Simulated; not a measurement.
# Mo3F: a trial structure relaxed, part 2 of 3

Where does Mo3F go from the start given, anti-BiF3 (D0_3) type (Fm-3m, No. 225)?

DFT PBE, scalar-relativistic, plane waves, PAW.

### Step 4. Full relaxation

The input, input.yaml:

```yaml
crystal:
  lattice:
    - [0.0, 3.086297147, 3.086297147]
    - [3.086297147, 0.0, 3.086297147]
    - [3.086297147, 3.086297147, 0.0]
  atoms:
    - { symbol: Mo, position: [0.5, 0.5, 0.5] }
    - { symbol: Mo, position: [0.25, 0.25, 0.25] }
    - { symbol: Mo, position: [0.75, 0.75, 0.75] }
    - { symbol: F, position: [0.0, 0.0, 0.0] }
basis:
  ecutwfc: 420
kpoints:
  mp_grid: { grid: [14, 14, 14] }
hamiltonian:
  xc: pbe
scf:
  occupations: { method: gaussian, width: 0.1 }
output:
  forces: true
  stress: true
  eigenvalues: true
relax:
  adjacent_minimum: "off"
  f_tol: 0.01
  max_steps: 80
  cell: { stress_tol: 0.05 }
```

Launch:

```bash
$ dft run input.yaml --threads 1 --pin off --max-ram 2560MiB --backend cpu --events-out ev --progress --plain --runs-dir out
```

The program printed:

```text
Warning: RAYON_NUM_THREADS=1 ignored (pool sized by the plan → 1); use --threads N
Engine: dft, aarch64-unknown-linux-gnu
Pseudopotentials: kind: paw
Pseudopotential: Mo, paw, valence charge 14, recommended cutoff 420 eV (normal), Mo.paw
Pseudopotential: F, paw, valence charge 7, recommended cutoff 420 eV (normal), F.paw
Functional definition: PBE
  parameter kappa = 0.804
  parameter beta = 0.06672455060314922
  exchange = pbe_x(kappa = kappa, mu = beta*pi^2/3)
  correlation = pbe_c(beta = beta)
Crystal: 4 atoms, lattice volume = 58.795 Å³
Basis set: ecut = 420 eV, 1139 PW (Γ), exchange–correlation on 60×60×60 points (8 copies of the dense FFT grid, shifted against one another)
Bands: 30, of which v1, the nominal top of the filled ones, is band 25 counted from 1 (24 counted from 0)
Symmetry: 48 space group operations
Space group: Fm-3m (ITA 225), of the structure as read, at distance tolerance 3.9e-5 Å
k-points: 104 of 2744
Non-local potential: Mo, projectors of the file, l = 0: 3, l = 1: 2, l = 2: 2, l = 3: 1
Non-local potential: F, projectors of the file, l = 0: 2, l = 1: 2, l = 2: 1
PAW form: soft (Blöchl's): semilocal exchange-correlation on the pseudo side does not see the compensation charge
PAW one-centre angular grid: Mo, 590 points (default); XC on 64 Gauss nodes
PAW one-centre angular grid: F, 110 points (default); XC on 64 Gauss nodes
Initial density: superposition of atomic densities (neutral atoms: chi_scale 0, normalization atom), corrected by the library's trained network
Initial wavefunctions: pseudopotential atomic-orbital guess
Functional: x = pbe(κ = 0.804, μ = 0.2195149727645171), c = pbe(β = 0.06672455060314922)
SCF iter   1: F=—  HF=-15671.943246 eV  |F-HF|=—  |Δ(HF+E_count)|=         —  Δρ=6.62e-3  dr2=4.25e-2  ethr=1.77e-3  ⟨swp⟩=5.5  Hψ=11927  notcnv=0
preconditioner: auto → Kerker (q_TF=auto, 2.647 Å⁻¹)  [metal: Δε(μ)=0.007 eV  Ē_g=6.133 eV  σ=0.100 eV  W_gap=0.04  n_scr=14 (ndim 8)  ℏωp=24.2 eV  f_vac=0.000  D(μ)=5.21/eV (n_scr^D=58)]
SCF iter   2: F=—  HF=-15671.942099 eV  |F-HF|=—  |Δ(HF+E_count)|=   1.15e-3  Δρ=3.44e-3  dr2=9.50e-3  ethr=8.67e-5  ⟨swp⟩=1.2  Hψ=3976  notcnv=0
SCF iter   3: F=—  HF=-15671.941747 eV  |F-HF|=—  |Δ(HF+E_count)|=   3.52e-4  Δρ=4.71e-4  dr2=7.44e-5  ethr=1.94e-5  ⟨swp⟩=2.0  Hψ=3454  notcnv=0
SCF iter   4: F=—  HF=-15671.941761 eV  |F-HF|=—  |Δ(HF+E_count)|=   1.40e-5  Δρ=1.13e-4  dr2=5.49e-6  ethr=1.52e-7  ⟨swp⟩=2.5  Hψ=4895  notcnv=0
SCF iter   5: F=—  HF=-15671.941761 eV  |F-HF|=—  |Δ(HF+E_count)|=   2.17e-7  Δρ=3.29e-5  dr2=3.06e-7  ethr=1.12e-8  ⟨swp⟩=2.0  Hψ=4221  notcnv=0
SCF iter   6: F=-15671.941761 eV  HF=-15671.941761 eV  |F-HF|=9.35e-9  |Δ(HF+E_count)|=   4.01e-8  Δρ=5.60e-6  dr2=2.37e-8  ethr=2.04e-10  ⟨swp⟩=6.4  Hψ=11140  notcnv=0
SCF 1 converged in 6 iterations: F = -15671.941761 eV  dr2 = 2.37e-8
relax step   1: F+E_penalty+E_count = -15671.94176093 eV  Δ(F+E_penalty+E_count) = +0.000e0 eV  max|allowed force component| = 8.095e-18 eV/Å  Δτ_max = 0.0000 Å  P = +0.224 GPa  Ω = 58.795 Å³  (6 SCF iters, dr2 threshold 1.00e-7 eV, accepted)
Crystal: 4 atoms, lattice volume = 58.965 Å³
Initial density: handed on by an earlier stage of this run
Initial wavefunctions: those handed on with the density
iter 1 solved again at ethr=9.76e-7 eV; its pass at ethr=3.10e-3 eV (dr2=4.78e-4 eV) is discarded
SCF iter   1: F=—  HF=-15671.941538 eV  |F-HF|=—  |Δ(HF+E_count)|=         —  Δρ=7.18e-4  dr2=4.91e-4  ethr=9.76e-7  ⟨swp⟩=2.9  Hψ=15042  notcnv=0
preconditioner: auto → Kerker (q_TF=auto, 2.645 Å⁻¹)  [metal: Δε(μ)=0.008 eV  Ē_g=6.126 eV  σ=0.100 eV  W_gap=0.05  n_scr=14 (ndim 8)  ℏωp=24.2 eV  f_vac=0.000  D(μ)=5.35/eV (n_scr^D=58)]
SCF iter   2: F=—  HF=-15671.941474 eV  |F-HF|=—  |Δ(HF+E_count)|=   6.34e-5  Δρ=2.76e-4  dr2=1.12e-4  ethr=9.76e-7  ⟨swp⟩=1.5  Hψ=3203  notcnv=0
SCF iter   3: F=—  HF=-15671.941463 eV  |F-HF|=—  |Δ(HF+E_count)|=   1.13e-5  Δρ=1.00e-4  dr2=1.53e-5  ethr=2.28e-7  ⟨swp⟩=1.7  Hψ=3408  notcnv=0
SCF iter   4: F=—  HF=-15671.941458 eV  |F-HF|=—  |Δ(HF+E_count)|=   4.88e-6  Δρ=3.48e-5  dr2=5.60e-7  ethr=3.12e-8  ⟨swp⟩=2.0  Hψ=4105  notcnv=0
iter 5 did not close the SCF: its close was put off for the readings that it lacked (scf_convergence_deferred on its scf_iter line)
SCF iter   5: F=-15671.941458 eV  HF=-15671.941458 eV  |F-HF|=4.44e-9  |Δ(HF+E_count)|=   9.78e-8  Δρ=6.36e-6  dr2=1.34e-8  ethr=1.14e-9  ⟨swp⟩=2.1  Hψ=4221  notcnv=0
SCF iter   6: F=-15671.941458 eV  HF=-15671.941458 eV  |F-HF|=1.67e-10  |Δ(HF+E_count)|=   6.81e-9  Δρ=7.92e-7  dr2=1.91e-10  ethr=2.74e-11  ⟨swp⟩=2.0  Hψ=9813  notcnv=0
SCF 2 converged in 6 iterations: F = -15671.941458 eV  dr2 = 1.91e-10
relax step   2: F+E_penalty+E_count = -15671.94145789 eV  Δ(F+E_penalty+E_count) = +3.030e-4 eV  max|allowed force component| = 3.354e-17 eV/Å  Δτ_max = 0.0000 Å  P = -0.316 GPa  Ω = 58.965 Å³  energy of the carried Pulay correction = -2.538e-4 eV  (6 SCF iters, dr2 threshold 1.25e-7 eV, rejected (line search))
Crystal: 4 atoms, lattice volume = 58.866 Å³
iter 1 solved again at ethr=3.38e-7 eV; its pass at ethr=3.10e-3 eV (dr2=1.66e-4 eV) is discarded
SCF iter   1: F=—  HF=-15671.941721 eV  |F-HF|=—  |Δ(HF+E_count)|=         —  Δρ=4.22e-4  dr2=1.70e-4  ethr=3.38e-7  ⟨swp⟩=2.9  Hψ=14995  notcnv=0
preconditioner: auto → Kerker (q_TF=auto, 2.646 Å⁻¹)  [metal: Δε(μ)=0.006 eV  Ē_g=6.124 eV  σ=0.100 eV  W_gap=0.03  n_scr=14 (ndim 8)  ℏωp=24.2 eV  f_vac=0.000  D(μ)=5.37/eV (n_scr^D=58)]
SCF iter   2: F=—  HF=-15671.941700 eV  |F-HF|=—  |Δ(HF+E_count)|=   2.11e-5  Δρ=1.63e-4  dr2=3.91e-5  ethr=3.38e-7  ⟨swp⟩=1.5  Hψ=3193  notcnv=0
SCF iter   3: F=—  HF=-15671.941706 eV  |F-HF|=—  |Δ(HF+E_count)|=   5.91e-6  Δρ=5.92e-5  dr2=5.29e-6  ethr=7.98e-8  ⟨swp⟩=1.7  Hψ=3407  notcnv=0
SCF iter   4: F=—  HF=-15671.941705 eV  |F-HF|=—  |Δ(HF+E_count)|=   1.63e-6  Δρ=2.00e-5  dr2=1.86e-7  ethr=1.08e-8  ⟨swp⟩=2.0  Hψ=4106  notcnv=0
SCF iter   5: F=—  HF=-15671.941705 eV  |F-HF|=—  |Δ(HF+E_count)|=   2.38e-7  Δρ=3.68e-6  dr2=4.47e-9  ethr=3.80e-10  ⟨swp⟩=2.2  Hψ=4243  notcnv=0
SCF iter   6: F=—  HF=-15671.941705 eV  |F-HF|=—  |Δ(HF+E_count)|=   2.22e-9  Δρ=4.56e-7  dr2=6.63e-11  ethr=9.12e-12  ⟨swp⟩=2.2  Hψ=4602  notcnv=0
SCF iter   7: F=-15671.941705 eV  HF=-15671.941705 eV  |F-HF|=0.00e0  |Δ(HF+E_count)|=  6.73e-11  Δρ=7.29e-8  dr2=1.95e-12  ethr=1.00e-12  ⟨swp⟩=4.0  Hψ=9900  notcnv=0
SCF 3 converged in 7 iterations: F = -15671.941705 eV  dr2 = 1.95e-12
relax step   3: F+E_penalty+E_count = -15671.94170485 eV  Δ(F+E_penalty+E_count) = +5.608e-5 eV  max|allowed force component| = 3.585e-17 eV/Å  Δτ_max = 0.0000 Å  P = -0.000 GPa  Ω = 58.866 Å³  energy of the carried Pulay correction = -1.052e-4 eV  (7 SCF iters, accepted)
Initial wavefunctions: pseudopotential atomic-orbital guess (no wavefunctions were taken with the density)
iter 1 solved again at ethr=1.55e-8 eV; its pass at ethr=3.10e-3 eV (dr2=7.58e-6 eV) is discarded
SCF iter   1: F=—  HF=-15671.941784 eV  |F-HF|=—  |Δ(HF+E_count)|=         —  Δρ=7.26e-6  dr2=4.78e-9  ethr=1.55e-8  ⟨swp⟩=3.8  Hψ=21514  notcnv=0
preconditioner: auto → Kerker (q_TF=auto, 2.646 Å⁻¹)  [metal: Δε(μ)=0.007 eV  Ē_g=6.128 eV  σ=0.100 eV  W_gap=0.04  n_scr=14 (ndim 8)  ℏωp=24.2 eV  f_vac=0.000  D(μ)=5.36/eV (n_scr^D=58)]
SCF iter   2: F=—  HF=-15671.941800 eV  |F-HF|=—  |Δ(HF+E_count)|=   1.62e-5  Δρ=3.27e-6  dr2=7.98e-10  ethr=9.75e-12  ⟨swp⟩=2.5  Hψ=5410  notcnv=0
SCF iter   3: F=—  HF=-15671.941800 eV  |F-HF|=—  |Δ(HF+E_count)|=  8.73e-10  Δρ=7.06e-7  dr2=9.15e-11  ethr=1.63e-12  ⟨swp⟩=2.0  Hψ=4134  notcnv=0
iter 4 did not close the SCF: its close was put off for the readings that it lacked (scf_convergence_deferred on its scf_iter line)
SCF iter   4: F=-15671.941800 eV  HF=-15671.941800 eV  |F-HF|=7.28e-12  |Δ(HF+E_count)|=  4.00e-11  Δρ=9.58e-8  dr2=3.15e-12  ethr=1.00e-12  ⟨swp⟩=1.3  Hψ=3161  notcnv=0
iter 5 did not close the SCF: its close was put off for the readings that it lacked (scf_convergence_deferred on its scf_iter line)
SCF iter   5: F=-15671.941800 eV  HF=-15671.941800 eV  |F-HF|=1.82e-12  |Δ(HF+E_count)|=  1.82e-12  Δρ=2.60e-8  dr2=7.70e-13  ethr=1.00e-12  ⟨swp⟩=1.0  Hψ=3120  notcnv=0
iter 6 did not close the SCF: its close was put off for the readings that it lacked (scf_convergence_deferred on its scf_iter line)
SCF iter   6: F=-15671.941800 eV  HF=-15671.941800 eV  |F-HF|=3.64e-12  |Δ(HF+E_count)|=  1.82e-12  Δρ=2.10e-8  dr2=1.61e-13  ethr=1.00e-12  ⟨swp⟩=1.0  Hψ=3120  notcnv=0
iter 7 did not close the SCF: its close was put off for the readings that it lacked (scf_convergence_deferred on its scf_iter line)
SCF iter   7: F=-15671.941800 eV  HF=-15671.941800 eV  |F-HF|=0.00e0  |Δ(HF+E_count)|=  3.64e-12  Δρ=3.62e-9  dr2=6.95e-15  ethr=1.00e-12  ⟨swp⟩=1.0  Hψ=3120  notcnv=0
SCF iter   8: F=-15671.941800 eV  HF=-15671.941800 eV  |F-HF|=0.00e0  |Δ(HF+E_count)|=    0.00e0  Δρ=6.35e-10  dr2=1.76e-16  ethr=1.00e-12  ⟨swp⟩=1.3  Hψ=6809  notcnv=0
SCF 4 converged in 8 iterations: F = -15671.941800 eV  dr2 = 1.76e-16
relax step   4: F+E_penalty+E_count = -15671.94180040 eV  Δ(F+E_penalty+E_count) = -9.555e-5 eV  max|allowed force component| = 3.643e-17 eV/Å  Δτ_max = 0.0000 Å  P = +0.003 GPa  Ω = 58.866 Å³  stress off target by 2.92e-3 GPa  SCF on the basis re-selected at this cell (its energy is not comparable with the rows above)  (8 SCF iters)
basis re-selected at this cell: Δ(F+E_penalty+E_count) = -9.555e-5 eV, ΔP = +0.003 GPa vs the last step (what re-selecting the basis moved, of the pressure what is left beyond the Pulay correction that the steps carried, after the strain that the cell walked since its last selection, with what the two solves' SCF thresholds leave and, on support functions, any second-order correction that the steps lacked; it is no measure of the basis error at this ecutwfc). This SCF's stress stands 2.92e-3 GPa from its target on what of the cell is left free (relax.cell.stress_tol is 5.00e-2 GPa) and its largest allowed force component is 3.64e-17 eV/Å (relax.f_tol is 1.00e-2 eV/Å): within both
SCF converged after 8 iterations
Free energy (F): -15671.941800 eV
Harris-Foulkes:  -15671.941800 eV  (|F-HF|=0.00e0)
Internal energy: -15671.914999 eV  (E = F + TS)
E sigma→0 (E₀):  -15671.928400 eV
Entropy (-TS):   -0.026801 eV (-6.700 meV/atom)
Fermi energy:    17.301376 eV
--- Per-component energies (eV) ---
  E_band       = -258.519266
  E_kinetic    = 1528.414591
  E_local      = -3036.865270  (includes V_loc(G=0)·N_el)
  E_nonlocal   = 507.069182
  E_hartree    = 1013.556098
  E_xc         = -627.117384
  E_vxc        = -785.136017  (∫ρ·V_xc dr)
  E_paw        = -9805.061783  (= ΣΔE_a)
  E_vpaw       = -499.116117  (= ΣTr[D̂ρ^β])
  E_aug_tail   = 0.002169  (compensation charges beyond the density's cutoff)
  E_ewald      = -5251.912602
  E_smearing   = -0.026801  (= −TS)
  E_closure    = 0.000000  (closes the sum)
  Σ components = -15671.941800   (vs F -15671.941800, Δ=0.00e0)
--- Forces (eV/Å), atoms counted from 1 ---
  atom   1  Mo     0.00000000    -0.00000000     0.00000000
  atom   2  Mo    -0.00000000    -0.00000000     0.00000000
  atom   3  Mo     0.00000000     0.00000000    -0.00000000
  atom   4  F     -0.00000000    -0.00000000     0.00000000
  max |Σ_I F_I| component: 1.39e-17 eV/Å
--- Stress (GPa, compression-positive) ---
        0.002921       0.000000       0.000000
        0.000000       0.002921      -0.000000
        0.000000      -0.000000       0.002921
  P = ⅓ Tr σ = 0.0029 GPa (0.029 kbar)
--- Band table (eV; the first three rows and the last of 104) ---
  k-point 0: bands = ["-43.6113", "-43.4508", "-43.0469", "-17.7906", "-17.7906", "-17.7906", "-17.7158", "-17.7158", "-17.7158", "-16.9617", "-16.9617", "-16.9617", "-6.3902", "11.2143", "11.2143", "11.2143", "12.4333", "13.3357", "13.3357", "15.7399", "15.7399", "15.7399", "16.7687", "16.7687", "16.7687", "19.6685", "19.6685", "19.6685", "19.8955", "19.8955"]
  k-point 1: bands = ["-43.6079", "-43.4518", "-43.0495", "-17.8301", "-17.8095", "-17.8095", "-17.6990", "-17.6990", "-17.6678", "-16.9710", "-16.9594", "-16.9594", "-6.3879", "11.1273", "11.2045", "11.2045", "12.6311", "13.4157", "13.4157", "15.6583", "15.6943", "15.6943", "16.7803", "16.7816", "16.7816", "19.5236", "19.5236", "19.6068", "19.8718", "19.8718"]
  k-point 2: bands = ["-43.5980", "-43.4547", "-43.0569", "-17.8769", "-17.8445", "-17.8445", "-17.6700", "-17.6700", "-17.5989", "-16.9949", "-16.9531", "-16.9531", "-6.3817", "10.9841", "11.1832", "11.1832", "13.0919", "13.6418", "13.6418", "15.4285", "15.5789", "15.5789", "16.8079", "16.8079", "16.8441", "19.1849", "19.1849", "19.4113", "19.8238", "19.8238"]
  k-point 103: bands = ["-43.4932", "-43.4872", "-43.1331", "-18.1527", "-17.9453", "-17.8162", "-17.7573", "-17.4307", "-17.4222", "-17.0299", "-16.9622", "-16.8847", "-6.3444", "11.0562", "11.2096", "11.4479", "14.1698", "14.4117", "14.4644", "15.0350", "15.1303", "16.2216", "16.6491", "16.8653", "17.3770", "17.6172", "18.1460", "18.5453", "19.9870", "20.2114"]
--- Relaxed structure (3 steps of the walk, 2 accepted, 1 SCFs on fresh bases) ---
  F+E_penalty+E_count = -15671.94180040 eV   max|allowed force component| = 3.643e-17 eV/Å   (the final SCF, on the basis selected at the relaxed cell)
  cell:  # Å, volume = 58.8658 Å³
    - [-5.09537203289559e-35, 3.0875283737733064, 3.0875283737733064]
    - [3.0875283737733064, 0.0, 3.0875283737733064]
    - [3.0875283737733064, 3.0875283737733064, -2.038148813158236e-34]
  atoms:
    - { symbol: Mo, position: [0.5, 0.5, 0.5] }
    - { symbol: Mo, position: [0.25, 0.25, 0.25] }
    - { symbol: Mo, position: [0.75, 0.75, 0.75] }
    - { symbol: F, position: [-9.994167864088955e-36, 1.600691926199613e-35, 4.184549959354318e-36] }
```

Run time: 33 s. Hardware: 1 thread of Arm Neoverse V2, shared host; peak memory 0.42 GiB.

Relaxation path:

```
step  energy from step 1 (eV/cell)  largest force component (eV/Å)  pressure (GPa)  volume (Å³)
   1                        0.0000                          0.0000            0.22        58.80
   2                        0.0003                          0.0000           -0.32        58.97
   3                        0.0001                          0.0000            0.00        58.87
   4                        0.0000                          0.0000            0.00        58.87
```

Step 1 is the start. Step 4 repeats the geometry before it on a plane-wave basis chosen anew for that cell, so its energy need not be comparable with the rows above. Step 2 was tried and not accepted.

Lengths and angles in the start's conventional setting:

|  | before | after | change |
| --- | --- | --- | --- |
| a (Å) | 6.173 | 6.175 | 0.0 % |
| b (Å) | 6.173 | 6.175 | 0.0 % |
| c (Å) | 6.173 | 6.175 | 0.0 % |
| volume (Å³/atom) | 14.70 | 14.72 | +0.1 % |
| shortest distance (Å) | 2.673 | 2.674 | 0.0 % |
| space group (0.01 Å) | Fm-3m | Fm-3m | same |

Forces and stress were held to the start's 48 operations: a distortion of lower symmetry was not tested.

### Step 5. A further run, with the input changed

The input, input.yaml:

```yaml
crystal:
  lattice:
    - [0.0, 3.0875283738, 3.0875283738]
    - [3.0875283738, 0.0, 3.0875283738]
    - [3.0875283738, 3.0875283738, 0.0]
  atoms:
    - { symbol: Mo, position: [0.5, 0.5, 0.5] }
    - { symbol: Mo, position: [0.25, 0.25, 0.25] }
    - { symbol: Mo, position: [0.75, 0.75, 0.75] }
    - { symbol: F, position: [0.0, 0.0, 0.0] }
basis:
  ecutwfc: 420
kpoints:
  mp_grid: { grid: [14, 14, 14] }
hamiltonian:
  xc: pbe
scf:
  occupations: { method: methfessel_paxton, width: 2.0 }
  max_iter: 50
output:
  forces: true
  eigenvalues: true
  stress: true
```

Launch:

```bash
$ dft run input.yaml --threads 1 --pin off --max-ram 2560MiB --backend cpu --events-out ev --progress --plain --runs-dir out
```

The program printed, shortened:

```text
Warning: RAYON_NUM_THREADS=1 ignored (pool sized by the plan → 1); use --threads N
band count auto-derived: 38 (N_el = 49.0; filled up to band 25; 30 by the electrons, moments and atoms)
[...]
[... 4 set-up lines as earlier in the session ...]
[...]
Crystal: 4 atoms, lattice volume = 58.866 Å³
[...]
--- Forces (eV/Å), atoms counted from 1 ---
  atom   1  Mo     0.00000000    -0.00000000    -0.00000000
  atom   2  Mo    -0.00000000     0.00000000    -0.00000000
  atom   3  Mo    -0.00000000     0.00000000     0.00000000
  atom   4  F     -0.00000000     0.00000000     0.00000000
[...]
--- Stress (GPa, compression-positive) ---
       -0.822052      -0.000000       0.000000
        0.000000      -0.822052      -0.000000
       -0.000000       0.000000      -0.822052
  P = ⅓ Tr σ = -0.8221 GPa (-8.221 kbar)
--- Band table (eV; the first three rows and the last of 104) ---
[...]
```

Wall time 8.3 s (1 thread of Arm Neoverse V2, shared host); peak memory 0.42 GiB.

### Step 6. Checking the result

The program finished normally. That alone doesn't make the input a sound one.

In the input, scf.occupations.method is methfessel_paxton; scf.occupations.width is 2.0. The width is far wider than usual, so occupations near the Fermi level are blurred and the entropy term grows.

To undo it: set scf.occupations.method to gaussian and scf.occupations.width to 0.1.

| run | ending | energy change | pressure (GPa) | gap (eV) | force (eV/Å) | cycles | time |
| --- | --- | --- | --- | --- | --- | --- | --- |
| step 4 | converged | 0 | 0.0 | 0.00 | 0.00 | - | 33 s |
| altered | converged | -27.1 meV/atom (σ→0) | -0.8 | 0.00 | 0.00 | 6 | 8.3 s |

Changing the smearing moves the energy by -27.1 meV/atom (σ→0 values), and the pressure goes from 0.0 to -0.8 GPa.

### Step 7. Stability test: the unmoved cell on a coarse mesh

The input, input.yaml:

```yaml
crystal:
  lattice:
    - [0.0, -3.0875283738, -3.0875283738]
    - [-3.0875283738, 0.0, -3.0875283738]
    - [3.0875283738, 3.0875283738, -6.1750567475]
  atoms:
    - { symbol: Mo, position: [0.25, 0.25, 0.25] }
    - { symbol: Mo, position: [0.75, 0.75, 0.75] }
    - { symbol: Mo, position: [0.625, 0.625, 0.125] }
    - { symbol: Mo, position: [0.125, 0.125, 0.625] }
    - { symbol: Mo, position: [0.875, 0.875, 0.375] }
    - { symbol: Mo, position: [0.375, 0.375, 0.875] }
    - { symbol: F, position: [1.0, 1.0, 0.0] }
    - { symbol: F, position: [0.5, 0.5, 0.5] }
basis:
  ecutwfc: 420
kpoints:
  mp_grid: { grid: [6, 6, 6] }
hamiltonian:
  xc: pbe
scf:
  occupations: { method: gaussian, width: 0.1 }
output:
  forces: true
  stress: true
  eigenvalues: true
```

Launch:

```bash
$ dft run input.yaml --threads 1 --pin off --max-ram 2560MiB --backend cpu --events-out ev --progress --plain --runs-dir out
```

The program printed, shortened:

```text
[...]
SCF converged after 7 iterations
Free energy (F): -31343.876387 eV
[...]
E sigma→0 (E₀):  -31343.850020 eV
Entropy (-TS):   -0.052734 eV (-6.592 meV/atom)
Fermi energy:    17.275388 eV
[...]
--- Forces (eV/Å), atoms counted from 1 ---
  atom   1  Mo     0.00000000     0.00000000    -0.00000000
  atom   2  Mo    -0.00000000     0.00000000    -0.00000000
  atom   3  Mo     0.01449661     0.01449661    -0.01449661
[...]
  atom   5  Mo    -0.01449661    -0.01449661     0.01449661
  atom   6  Mo    -0.01449661    -0.01449661     0.01449661
  atom   7  F     -0.00000000     0.00000000    -0.00000000
  atom   8  F     -0.00000000     0.00000000    -0.00000000
[...]
--- Stress (GPa, compression-positive) ---
       -0.308440      -0.008427       0.008427
       -0.008427      -0.308440       0.008427
        0.008427       0.008427      -0.308440
  P = ⅓ Tr σ = -0.3084 GPa (-3.084 kbar)
--- Band table (eV; the first three rows and the last of 32) ---
[...]
```

Run time: 10 s. Hardware: 1 thread of Arm Neoverse V2, shared host; peak memory 0.45 GiB.

The cell is 2 times the relaxed one, so that distortions of longer period can show.

(Continued in part 3 of 3.)
